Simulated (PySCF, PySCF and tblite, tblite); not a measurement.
# C₉H₁₅+: a path driven as rotation about a bond, and NMR exchange

Aim: the barrier and rate of rotation about a bond in C₉H₁₅+ (`C=CC[C+](C)/C=C/CC`), and what it does to NMR lines.

Computed with tblite 0.8.0 (tight binding) and PySCF 2.14.0 (DFT, with response routines of our own); each step states its level. Atoms count from 0 throughout.

### Step 1. The starting structure

24 atoms, charge 1, multiplicity 1; geometry from: force field or distance geometry start.

Bonds of the start (Å): C0–C1 1.33, C0–H10 1.09, C0–H9 1.09, C1–C2 1.50, C1–H11 1.09, C2–C3 1.48, C2–H12 1.11, C2–H13 1.10, C3–C4 1.51, C3–C5 1.45, C4–H14 1.08, C4–H15 1.10, C4–H16 1.09, C5–C6 1.35, C5–H17 1.10, C6–C7 1.51, C6–H18 1.08, C7–C8 1.51, C7–H19 1.09, C7–H20 1.09, C8–H21 1.10, C8–H22 1.10, C8–H23 1.10.

### Step 2. GFN2-xTB relaxation, start minimum

Job settings and geometry (Å):

```
{"job": {"xc": "GFN2-xTB", "basis": "xTB", "kind": "relax"}, "charge": 1, "multiplicity": 1}
C     -3.245900     1.613300     0.435300
C     -2.014900     1.243500     0.104300
C     -1.669500     0.096400    -0.805200
C     -0.888100    -0.962600    -0.118000
C     -1.656400    -2.077300     0.557900
C      0.554600    -0.989000    -0.039200
C      1.385800    -0.032500    -0.499800
C      2.888100    -0.107400    -0.386100
C      3.441000     1.018300     0.459700
H     -3.427700     2.449300     1.114300
H     -4.129500     1.102100     0.040500
H     -1.172600     1.782400     0.537300
H     -2.601500    -0.339800    -1.208400
H     -1.129600     0.488200    -1.678600
H     -1.011100    -2.752700     1.108200
H     -2.386900    -1.664300     1.269100
H     -2.193700    -2.657000    -0.198200
H      0.995600    -1.866700     0.447400
H      0.993700     0.858100    -0.974800
H      3.313700    -0.053300    -1.392100
H      3.196100    -1.064100     0.040800
H      3.176300     2.000600     0.036400
H      4.533500     0.963000     0.524500
H      3.037300     0.971300     1.479600
```

The run is started by

```bash
OMP_NUM_THREADS=1 python ens_run.py task.json out
```

One launch serves the whole session.

Log:

```text
step      E/eV     max force
  0    -718.63818    1.941
  1    -718.75315    0.888
  2    -718.77780    0.368
  3    -718.80028    0.392
  4    -718.81733    0.508
  5    -718.82684    0.231
  6    -718.83302    0.152
  7    -718.83776    0.146
  8    -718.84112    0.135
  9    -718.84345    0.129
 10    -718.84532    0.105
 11    -718.84705    0.112
 12    -718.84860    0.099
 13    -718.84998    0.089
 14    -718.85133    0.086
 15    -718.85267    0.076
 16    -718.85384    0.079
 17    -718.85475    0.058
 18    -718.85553    0.061
 19    -718.85637    0.070
 20    -718.85735    0.069
 21    -718.85845    0.074
 22    -718.85955    0.071
 23    -718.86060    0.083
 24    -718.86166    0.078
 25    -718.86279    0.089
 26    -718.86390    0.074
 27    -718.86488    0.070
 28    -718.86575    0.076
 29    -718.86665    0.067
 30    -718.86765    0.070
 31    -718.86869    0.068
 32    -718.86958    0.073
 33    -718.87027    0.055
 34    -718.87084    0.054
 35    -718.87140    0.053
 36    -718.87198    0.054
 37    -718.87257    0.060
 38    -718.87319    0.049
 39    -718.87379    0.053
 40    -718.87432    0.050
 41    -718.87477    0.051
 42    -718.87525    0.053
 43    -718.87590    0.072
 44    -718.87681    0.090
 45    -718.87791    0.082
 46    -718.87899    0.073
 47    -718.87997    0.064
 48    -718.88095    0.070
 49    -718.88204    0.069
 50    -718.88325    0.089
 51    -718.88452    0.098
 52    -718.88571    0.099
 53    -718.88611    0.188
 54    -718.88776    0.088
 55    -718.88881    0.065
 56    -718.89021    0.063
 57    -718.89096    0.060
 58    -718.89175    0.067
 59    -718.89254    0.069
 60    -718.89330    0.058
 61    -718.89383    0.051
 62    -718.89430    0.048
 63    -718.89474    0.042
 64    -718.89526    0.051
 65    -718.89585    0.062
 66    -718.89642    0.054
 67    -718.89688    0.059
 68    -718.89723    0.053
 69    -718.89766    0.056
 70    -718.89823    0.052
 71    -718.89889    0.045
 72    -718.89930    0.043
 73    -718.89974    0.062
 74    -718.90012    0.068
 75    -718.90057    0.046
 76    -718.90109    0.043
 77    -718.90155    0.048
 78    -718.90207    0.051
 79    -718.90256    0.050
 80    -718.90302    0.050
 81    -718.90346    0.053
 82    -718.90395    0.057
 83    -718.90453    0.047
 84    -718.90505    0.041
 85    -718.90543    0.037
 86    -718.90573    0.045
 87    -718.90599    0.040
 88    -718.90622    0.032
 89    -718.90641    0.033
 90    -718.90655    0.032
 91    -718.90667    0.030
 92    -718.90680    0.020
 93    -718.90690    0.023
 94    -718.90699    0.020
 95    -718.90707    0.019
 96    -718.90715    0.016
 97    -718.90723    0.018
 98    -718.90732    0.025
 99    -718.90744    0.027
100    -718.90757    0.025
101    -718.90771    0.025
102    -718.90785    0.022
103    -718.90799    0.027
104    -718.90815    0.031
105    -718.90836    0.028
106    -718.90862    0.031
107    -718.90891    0.035
108    -718.90913    0.042
109    -718.90936    0.038
110    -718.90955    0.034
111    -718.90975    0.028
112    -718.90993    0.026
113    -718.91011    0.028
114    -718.91027    0.029
115    -718.91045    0.024
116    -718.91062    0.027
117    -718.91074    0.025
118    -718.91082    0.020
119    -718.91088    0.019
120    -718.91094    0.016
121    -718.91099    0.020
122    -718.91105    0.022
123    -718.91112    0.023
124    -718.91124    0.020
125    -718.91134    0.017
126    -718.91144    0.018
127    -718.91154    0.020
128    -718.91166    0.019
129    -718.91177    0.021
130    -718.91188    0.028
131    -718.91200    0.033
132    -718.91217    0.042
133    -718.91237    0.040
134    -718.91258    0.026
135    -718.91277    0.028
136    -718.91292    0.028
137    -718.91309    0.032
138    -718.91328    0.028
139    -718.91341    0.022
140    -718.91349    0.021
141    -718.91356    0.019
142    -718.91367    0.019
143    -718.91377    0.019
144    -718.91384    0.015
145    -718.91389    0.016
146    -718.91395    0.016
147    -718.91402    0.018
148    -718.91410    0.021
149    -718.91417    0.025
150    -718.91426    0.027
151    -718.91437    0.026
152    -718.91449    0.022
153    -718.91460    0.019
154    -718.91469    0.021
155    -718.91476    0.021
156    -718.91483    0.021
157    -718.91490    0.019
158    -718.91496    0.015
159    -718.91501    0.024
160    -718.91506    0.016
161    -718.91511    0.014
162    -718.91517    0.011
163    -718.91519    0.012
164    -718.91524    0.012
165    -718.91527    0.012
166    -718.91531    0.019
167    -718.91536    0.021
168    -718.91542    0.015
169    -718.91547    0.015
170    -718.91553    0.015
171    -718.91559    0.016
172    -718.91564    0.021
173    -718.91569    0.014
174    -718.91573    0.017
175    -718.91579    0.013
176    -718.91583    0.011
177    -718.91587    0.015
178    -718.91591    0.012
179    -718.91594    0.014
180    -718.91598    0.014
181    -718.91602    0.012
182    -718.91604    0.012
183    -718.91607    0.009
184    -718.91610    0.009
185    -718.91613    0.011
186    -718.91616    0.013
187    -718.91619    0.009
188    -718.91620    0.008
189    -718.91622    0.008
190    -718.91624    0.010
191    -718.91626    0.009
192    -718.91627    0.006
193    -718.91628    0.006
194    -718.91629    0.009
195    -718.91630    0.010
196    -718.91631    0.009
197    -718.91633    0.007
198    -718.91634    0.008
199    -718.91636    0.009
200    -718.91638    0.008
201    -718.91639    0.007
202    -718.91641    0.008
203    -718.91642    0.010
204    -718.91644    0.011
205    -718.91646    0.008
206    -718.91647    0.007
207    -718.91647    0.007
208    -718.91648    0.007
209    -718.91649    0.007
210    -718.91650    0.006
211    -718.91651    0.007
212    -718.91652    0.006
213    -718.91652    0.004
214    -718.91653    0.004
215    -718.91653    0.003
```

Gain 0.278 eV; displacement 0.51 Å root mean square.

### Step 3. Relaxed scan, rotation

Job settings and geometry (Å):

```
{"job": {"xc": "GFN2-xTB", "basis": "xTB", "coordinate": [["t", [6, 5, 3, 2], 0.25], ["t", [6, 5, 3, 4], 0.25], ["t", [17, 5, 3, 2], 0.25], ["t", [17, 5, 3, 4], 0.25]], "kind": "drive"}, "charge": 1, "multiplicity": 1}
C     -2.973679     1.341113     0.814606
C     -1.812022     1.161195     0.218143
C     -1.599028     0.169060    -0.923192
C     -0.954264    -0.957386    -0.231238
C     -1.816171    -2.044391     0.243029
C      0.415738    -0.994219     0.059293
C      1.339142    -0.066207    -0.334289
C      2.761919    -0.135193    -0.005980
C      3.430387     1.230769     0.141954
H     -3.097477     2.091182     1.577129
H     -3.858417     0.783758     0.553033
H     -0.930962     1.712890     0.511191
H     -2.563353    -0.114897    -1.341001
H     -0.982800     0.628085    -1.693731
H     -1.376087    -2.613236     1.058429
H     -2.804958    -1.682194     0.521210
H     -1.975201    -2.734894    -0.592966
H      0.765775    -1.833109     0.648904
H      1.034797     0.783703    -0.933670
H      3.239912    -0.647010    -0.855831
H      2.940449    -0.764668     0.868862
H      3.286162     1.840692    -0.746172
H      4.497107     1.104390     0.298631
H      3.021296     1.760331     0.998655
```

Log:

```text
point  coordinate     E/eV
  0    101.200     -718.88167
  1    115.700     -718.78392
  2    130.300     -718.64095
  3    145.300     -718.46848
  4    161.100     -718.33399
  5    177.100     -718.33571
  6    192.700     -718.41405
  7    208.000     -718.53836
  8    222.800     -718.68369
  9    237.400     -718.77587
 10    252.000     -718.81657
 11    266.800     -718.84795
```

The highest point is number 4, 12.6 kcal/mol above the first.

### Step 4. Nudged elastic band, leg 1

Changed since step 3:

```diff
@@ -1,2 +1,2 @@
-{"job": {"xc": "GFN2-xTB", "basis": "xTB", "coordinate": [["t", [6, 5, 3, 2], 0.25], ["t", [6, 5, 3, 4], 0.25], ["t", [17, 5, 3, 2], 0.25], ["t", [17, 5, 3, 4], 0.25]], "kind": "drive"}, "charge": 1, "multiplicity": 1}
+{"job": {"xc": "GFN2-xTB", "basis": "xTB", "kind": "neb"}, "charge": 1, "multiplicity": 1}
 C     -2.973679     1.341113     0.814606
```

Log:

```text
image   E - E0 / eV
  0       0.0000
  1       0.2437
  2       0.6055
  3       0.2562
  4       0.0944
  5       0.0345
  6       0.0056
```

The highest point is number 2, 14.0 kcal/mol above the first.

### Step 5. Saddle search, leg 1

Job settings and geometry (Å):

```
{"job": {"xc": "GFN2-xTB", "basis": "xTB", "kind": "saddle"}, "charge": 1, "multiplicity": 1}
C     -2.792485     1.245433     0.744548
C     -1.780984     1.100508    -0.103235
C     -1.797603     0.088727    -1.256306
C     -1.046112    -0.821161    -0.413992
C     -1.723313    -1.887059     0.330086
C      0.401968    -0.788115    -0.389554
C      1.256772    -0.073073     0.329967
C      2.736745    -0.202219     0.249007
C      3.401662     1.156976     0.029039
H     -2.816623     2.061858     1.447572
H     -3.656369     0.599090     0.744644
H     -0.926716     1.758654    -0.084537
H     -2.805538    -0.230129    -1.506695
H     -1.265598     0.490947    -2.113717
H     -1.155743    -2.216675     1.198274
H     -2.742844    -1.630038     0.608632
H     -1.805557    -2.745023    -0.348458
H      0.795072    -1.537444    -1.078198
H      0.892866     0.659489     1.038945
H      3.019381    -0.893070    -0.546096
H      3.093058    -0.613494     1.197742
H      3.067784     1.602871    -0.904699
H      4.479632     1.035216    -0.017471
H      3.170543     1.837732     0.844500
```

Log:

```text
step      E/eV     max force
  0    -718.31103   0.0242
  1    -718.31877   0.1122
  2    -718.31519   0.0394
  3    -718.31825   0.0201
  4    -718.32149   0.1020
  5    -718.32004   0.0186
  6    -718.32187   0.0199
  7    -718.32325   0.0344
  8    -718.32509   0.0329
  9    -718.32711   0.0411
 10    -718.32868   0.0375
 11    -718.33019   0.0626
 12    -718.33048   0.0126
 13    -718.33009   0.0997
 14    -718.33055   0.0030
lowest wavenumbers (cm-1): -218.5 47.9 69.4 86.4 117.4 169.2
```

Point group C1; 1 imaginary mode, 218i cm⁻¹, carried by H17, C6, H18, C5. It was not shown to link both ends.

### Step 6. Saddle search, leg 1

Job settings and geometry (Å):

```
{"job": {"xc": "GFN2-xTB", "basis": "xTB", "kind": "saddle"}, "charge": 1, "multiplicity": 1}
C     -2.806636     1.313397     0.738020
C     -1.797903     1.164000    -0.105336
C     -1.787684     0.088471    -1.197334
C     -1.021039    -0.871942    -0.418090
C     -1.705937    -1.953763     0.288804
C      0.413587    -0.833203    -0.367374
C      1.248495    -0.027084     0.284543
C      2.724432    -0.187218     0.263193
C      3.412854     1.155973     0.018069
H     -2.839021     2.139633     1.428063
H     -3.666489     0.662415     0.749621
H     -0.947731     1.828101    -0.108006
H     -2.797150    -0.243181    -1.432058
H     -1.272828     0.470073    -2.075582
H     -1.133595    -2.340537     1.129299
H     -2.703494    -1.656688     0.604346
H     -1.857216    -2.781762    -0.414704
H      0.840834    -1.691627    -0.889623
H      0.864684     0.783818     0.891696
H      3.018056    -0.913067    -0.497815
H      3.047563    -0.565076     1.238328
H      3.069961     1.604163    -0.911328
H      4.486888     1.011994    -0.052091
H      3.209368     1.843110     0.835358
```

Log:

```text
step      E/eV     max force
  0    -718.33399   0.1860
  1    -718.33465   0.1262
  2    -718.33179   0.2224
  3    -718.33502   0.1053
  4    -718.33395   0.0929
  5    -718.33178   0.1136
  6    -718.32997   0.1257
  7    -718.32871   0.1243
  8    -718.32592   0.3144
  9    -718.32971   0.0179
 10    -718.33003   0.0691
 11    -718.33008   0.0075
 12    -718.33042   0.0269
 13    -718.33023   0.0046
 14    -718.33040   0.0093
 15    -718.33053   0.0028
lowest wavenumbers (cm-1): -218.1 48.9 69.6 87.6 118.7 169.8
```

Point group C1; 1 imaginary mode, 218i cm⁻¹, carried by H17, C6, H18, C5. It was not shown to link both ends.

### Step 7. Shieldings, start: PBE/pcSseg-1

Job settings and geometry (Å):

```
{"job": {"kind": "nmr", "xc": "PBE", "basis": "pcSseg-1", "pop": false}, "charge": 1, "multiplicity": 1}
C     -2.973679     1.341113     0.814606
C     -1.812022     1.161195     0.218143
C     -1.599028     0.169060    -0.923192
C     -0.954264    -0.957386    -0.231238
C     -1.816171    -2.044391     0.243029
C      0.415738    -0.994219     0.059293
C      1.339142    -0.066207    -0.334289
C      2.761919    -0.135193    -0.005980
C      3.430387     1.230769     0.141954
H     -3.097477     2.091182     1.577129
H     -3.858417     0.783758     0.553033
H     -0.930962     1.712890     0.511191
H     -2.563353    -0.114897    -1.341001
H     -0.982800     0.628085    -1.693731
H     -1.376087    -2.613236     1.058429
H     -2.804958    -1.682194     0.521210
H     -1.975201    -2.734894    -0.592966
H      0.765775    -1.833109     0.648904
H      1.034797     0.783703    -0.933670
H      3.239912    -0.647010    -0.855831
H      2.940449    -0.764668     0.868862
H      3.286162     1.840692    -0.746172
H      4.497107     1.104390     0.298631
H      3.021296     1.760331     0.998655
```

Log:

```text
coarse grid: 19080 points
cycle   1  E = -350.9517969272  dE =  9.129e-01  |g| = 6.586e-01  |ddm| = 4.366e+00
cycle   2  E = -350.4341192679  dE =  5.177e-01  |g| = 1.385e+00  |ddm| = 1.843e+00
cycle   3  E = -351.0043321111  dE = -5.702e-01  |g| = 4.427e-01  |ddm| = 1.619e+00
cycle   4  E = -351.0655035507  dE = -6.117e-02  |g| = 7.634e-02  |ddm| = 5.239e-01
cycle   5  E = -351.0628825141  dE =  2.621e-03  |g| = 1.208e-01  |ddm| = 1.825e-01
cycle   6  E = -351.0671038091  dE = -4.221e-03  |g| = 2.561e-02  |ddm| = 1.352e-01
cycle   7  E = -351.0672760287  dE = -1.722e-04  |g| = 1.227e-02  |ddm| = 3.285e-02
cycle   8  E = -351.0673148658  dE = -3.884e-05  |g| = 3.185e-03  |ddm| = 1.180e-02
cycle   9  E = -351.0673174902  dE = -2.624e-06  |g| = 1.010e-03  |ddm| = 3.333e-03
final grid: 181456 points
cycle  10  E = -351.1432602955  dE = -7.398e-05  |g| = 1.716e-02  |ddm| = 7.557e-02
cycle  11  E = -351.1431792344  dE =  8.106e-05  |g| = 2.447e-02  |ddm| = 3.466e-02
cycle  12  E = -351.1433347305  dE = -1.555e-04  |g| = 4.015e-03  |ddm| = 2.199e-02
cycle  13  E = -351.1433388162  dE = -4.086e-06  |g| = 8.357e-04  |ddm| = 3.662e-03
cycle  14  E = -351.1433389775  dE = -1.613e-07  |g| = 3.217e-04  |ddm| = 9.294e-04
cycle  15  E = -351.1433390055  dE = -2.802e-08  |g| = 9.617e-05  |ddm| = 4.246e-04
cycle  16  E = -351.1433390070  dE = -1.537e-09  |g| = 5.904e-05  |ddm| = 1.325e-04
cycle  17  E = -351.1433390080  dE = -9.939e-10  |g| = 1.535e-05  |ddm| = 6.977e-05
converged SCF energy = -351.1433390080

GIAO shielding tensors (ppm)
atom      isotropic    diamagn.    paramagn.     s11        s22        s33       span
  0 C       38.802     252.504    -213.701    -71.191     36.293    151.305    222.496
  1 C       42.474     261.206    -218.731    -59.234     67.394    119.263    178.497
  2 C      127.731     252.021    -124.291     96.180    131.605    155.407     59.226
  3 C      -45.042     264.420    -309.462   -152.849   -133.367    151.090    303.939
  4 C      143.323     249.718    -106.394    123.373    138.122    168.475     45.102
  5 C       38.345     257.650    -219.305    -54.009     37.864    131.179    185.188
  6 C      -30.651     261.275    -291.926   -149.686    -83.877    141.612    291.298
  7 C      135.088     251.153    -116.065    112.156    141.641    151.467     39.311
  8 C      166.247     246.385     -80.139    146.377    168.307    184.056     37.679
  9 H       25.178      28.936      -3.758     22.352     24.490     28.692      6.341
 10 H       25.279      29.981      -4.702     21.137     25.389     29.311      8.174
 11 H       26.487      35.644      -9.156     23.387     26.360     29.715      6.328
 12 H       27.842      32.658      -4.816     25.422     27.253     30.852      5.430
 13 H       27.142      32.889      -5.748     24.069     26.770     30.587      6.518
 14 H       28.598      30.263      -1.665     24.782     27.638     33.373      8.592
 15 H       28.150      30.191      -2.041     24.221     28.757     31.471      7.250
 16 H       28.243      27.181       1.063     24.971     26.071     33.688      8.717
 17 H       23.938      35.908     -11.969     20.569     22.059     29.187      8.618
 18 H       22.508      37.662     -15.154     14.737     23.104     29.684     14.947
 19 H       28.001      27.905       0.097     23.489     27.293     33.222      9.733
 20 H       28.148      31.080      -2.932     23.875     28.545     32.025      8.150
 21 H       29.945      28.807       1.138     26.258     28.024     35.552      9.294
 22 H       29.530      24.595       4.935     25.164     27.121     36.304     11.140
 23 H       30.027      29.810       0.216     26.288     28.158     35.634      9.346
```

Run time: 69 s. Hardware: 1 thread of Arm Neoverse V1, shared host; peak memory 0.86 GiB.

Key values: HOMO -10.82 eV, LUMO -8.70 eV.

(Part 1 of 2 ends here.)
